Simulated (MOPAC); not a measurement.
# PM6-ORG run of C4H3F3 (SMILES C=C(F)/C(F)=C/F)

Aim: a geometry optimisation of C4H3F3. 

The results are computed with MOPAC 23.2.5.

4 further runs of the same task are left out: 4 set aside as unsound or not needed.

**1. The system as given**

C4H3F3 has 10 atoms, charge 0, and is taken as a singlet. As SMILES, `C=C(F)/C(F)=C/F`. All atoms were displaced at random from a relaxed shape. The run starts from this shape.

Bond lengths: C1–C2 1.339 Å, C2–F3 1.332 Å, C2–C4 1.439 Å, C4–F5 1.331 Å, C4–C6 1.338 Å, C6–F7 1.357 Å, C1–H8 1.074 Å, C1–H9 1.061 Å, C6–H10 1.062 Å. Some angles: C1–C2–F3 121.5°, C1–C2–C4 125.2°, F3–C2–C4 113.2°, C2–C4–F5 115.9°, C2–C4–C6 123.5°, F5–C4–C6 120.5°, C4–C6–F7 120.3°, C2–C1–H8 119.2°, C2–C1–H9 120.3°, C4–C6–H10 123.9°.

**2. A geometry optimisation at PM6-ORG**

Input file c4h3f3.mop:

```
MULLIK EF DISP GNORM=0.02 GRADIENTS CYCLES=300 PM6-ORG AUX(PRECISION=6) THREADS=1


C 0.883710 1 -0.363099 1 -1.625250 1
C 0.024622 1 -0.447772 1 -0.601386 1
F -0.954782 1 -1.349725 1 -0.587112 1
C 0.016854 1 0.417040 1 0.548630 1
F 0.964353 1 1.351665 1 0.580609 1
C -0.874912 1 0.318675 1 1.541241 1
F -0.813637 1 1.162803 1 2.602302 1
H 0.809145 1 -1.068849 1 -2.431676 1
H 1.654645 1 0.365145 1 -1.618469 1
H -1.655070 1 -0.401380 1 1.567460 1
```

On the command line:

```sh
$ mopac c4h3f3.mop
```

c4h3f3.out:

```text
MOPAC v23.2.5
PM6-ORG CALCULATION RESULTS
[...]
 *  GNORM      - EXIT WHEN GRADIENT NORM DROPS BELOW 0.020
[...]
           Empirical Formula: C4 H3 F3  =    10 atoms
      MOLECULAR POINT GROUP   :   Cs
[...]
 CYCLE:     1 TIME:   0.008 TIME LEFT:  2.00D  GRAD.:    77.547 HEAT: -107.9458
[...]
 CYCLE:    43 TIME:   0.004 TIME LEFT:  2.00D  GRAD.:     0.034 HEAT: -110.4027
[...]
     SCF FIELD WAS ACHIEVED
[...]
                              SUM =       -110.40269 KCAL/MOL = FINAL HEAT OF FORMATION
          TOTAL ENERGY            =      -1921.91860 EV
          ELECTRONIC ENERGY       =      -5580.69989 EV
          CORE-CORE REPULSION     =       3658.78129 EV
          COSMO AREA              =        126.94 SQUARE ANGSTROMS
          COSMO VOLUME            =        113.90 CUBIC ANGSTROMS
          GRADIENT NORM           =          0.03390          =       0.01072 PER ATOM
          IONIZATION POTENTIAL    =         10.066311 EV
          HOMO LUMO ENERGIES (EV) =        -10.066 -0.345
          NO. OF FILLED LEVELS    =         20
          MOLECULAR WEIGHT        =        108.0629         POINT GROUP:  Cs
[...]
                             CARTESIAN COORDINATES
   1    C        0.888246952    -0.382636329    -1.640185578
   2    C        0.035019481    -0.434710182    -0.620290888
   3    F       -0.934423614    -1.362058922    -0.621977202
   4    C       -0.006660494     0.413174572     0.567252002
   5    F        0.947000172     1.347448216     0.601533684
   6    C       -0.885444187     0.330830352     1.576831414
   7    F       -0.801314768     1.174644954     2.599109803
   8    H        0.820991757    -1.071408050    -2.475337613
   9    H        1.691910818     0.344386518    -1.694782831
  10    H       -1.704752693    -0.363882454     1.691493240
           Empirical Formula: C4 H3 F3  =    10 atoms
[...]
              NET ATOMIC CHARGES AND DIPOLE CONTRIBUTIONS
  ATOM NO.   TYPE          CHARGE      No. of ELECS.   s-Pop       p-Pop
    1          C          -0.144695        4.1447     1.03271     3.11198
    2          C           0.203337        3.7967     1.03274     2.76393
    3          F          -0.224728        7.2247     1.97802     5.24671
    4          C           0.100164        3.8998     1.03934     2.86050
    5          F          -0.188638        7.1886     1.97781     5.21082
    6          C           0.155447        3.8446     1.04724     2.79731
    7          F          -0.189541        7.1895     1.97685     5.21269
    8          H           0.092832        0.9072     0.90717
    9          H           0.097777        0.9022     0.90222
   10          H           0.098045        0.9020     0.90195
 DIPOLE           X         Y         Z       TOTAL
 POINT-CHG.    -0.009    -1.020    -1.359     1.699
 HYBRID         0.041     0.294     0.341     0.452
 SUM            0.032    -0.727    -1.017     1.251
[...]
 * JOB ENDED NORMALLY *
[...]
```

Run time: 0.14 s. Hardware: 1 thread of Arm Neoverse V1, shared host.

Steps, from the record of the run:

```
step  energy from the first frame kept (eV)  largest force (eV/Å)
   0                                 0.0000                1.6728
   2                                -0.0554                0.9077
   4                                -0.0749                0.6174
   6                                -0.0874                0.5626
   8                                -0.0973                0.3827
  10                                -0.1019                0.3773
  12                                -0.1047                0.1108
  14                                -0.1058                0.0792
  16                                -0.1061                0.0465
  18                                -0.1063                0.0170
  20                                -0.1065                0.0136
  22                                -0.1065                0.0078
  24                                -0.1065                0.0042
  26                                -0.1065                0.0050
  28                                -0.1065                0.0021
  30                                -0.1065                0.0015
  32                                -0.1065                0.0010
  34                                -0.1065                0.0007
  36                                -0.1065                0.0007
  38                                -0.1065                0.0008
  40                                -0.1065                0.0007
  42                                -0.1065                0.0007
```

After the run. Bond lengths: C1–C2 1.331 Å, C2–F3 1.342 Å, C2–C4 1.460 Å, C4–F5 1.335 Å, C4–C6 1.341 Å, C6–F7 1.328 Å, C1–H8 1.085 Å, C1–H9 1.085 Å, C6–H10 1.080 Å. Some angles: C1–C2–F3 119.3°, C1–C2–C4 128.2°, F3–C2–C4 112.5°, C2–C4–F5 114.0°, C2–C4–C6 126.5°, F5–C4–C6 119.4°, C4–C6–F7 119.9°, C2–C1–H8 121.7°, C2–C1–H9 122.7°, C4–C6–H10 128.1°.

**3. What came out**

Level: PM6-ORG.

| quantity | value |
| --- | --- |
| total energy at the end | -70.62921 Eh |
| dipole moment | 1.25 D |
| HOMO energy | -10.07 eV |
| LUMO energy | -0.34 eV |
| HOMO–LUMO gap | 9.72 eV |
| dispersion energy | -50.27 kJ/mol |
| heat of formation | -110.4 kcal/mol |

At the final geometry: Bond lengths: C1–C2 1.331 Å, C2–F3 1.342 Å, C2–C4 1.460 Å, C4–F5 1.335 Å, C4–C6 1.341 Å, C6–F7 1.328 Å, C1–H8 1.085 Å, C1–H9 1.085 Å, C6–H10 1.080 Å. Some angles: C1–C2–F3 119.3°, C1–C2–C4 128.2°, F3–C2–C4 112.5°, C2–C4–F5 114.0°, C2–C4–C6 126.5°, F5–C4–C6 119.4°, C4–C6–F7 119.9°, C2–C1–H8 121.7°, C2–C1–H9 122.7°, C4–C6–H10 128.1°. The optimisation took 42 steps and changed the energy by -0.107 eV.
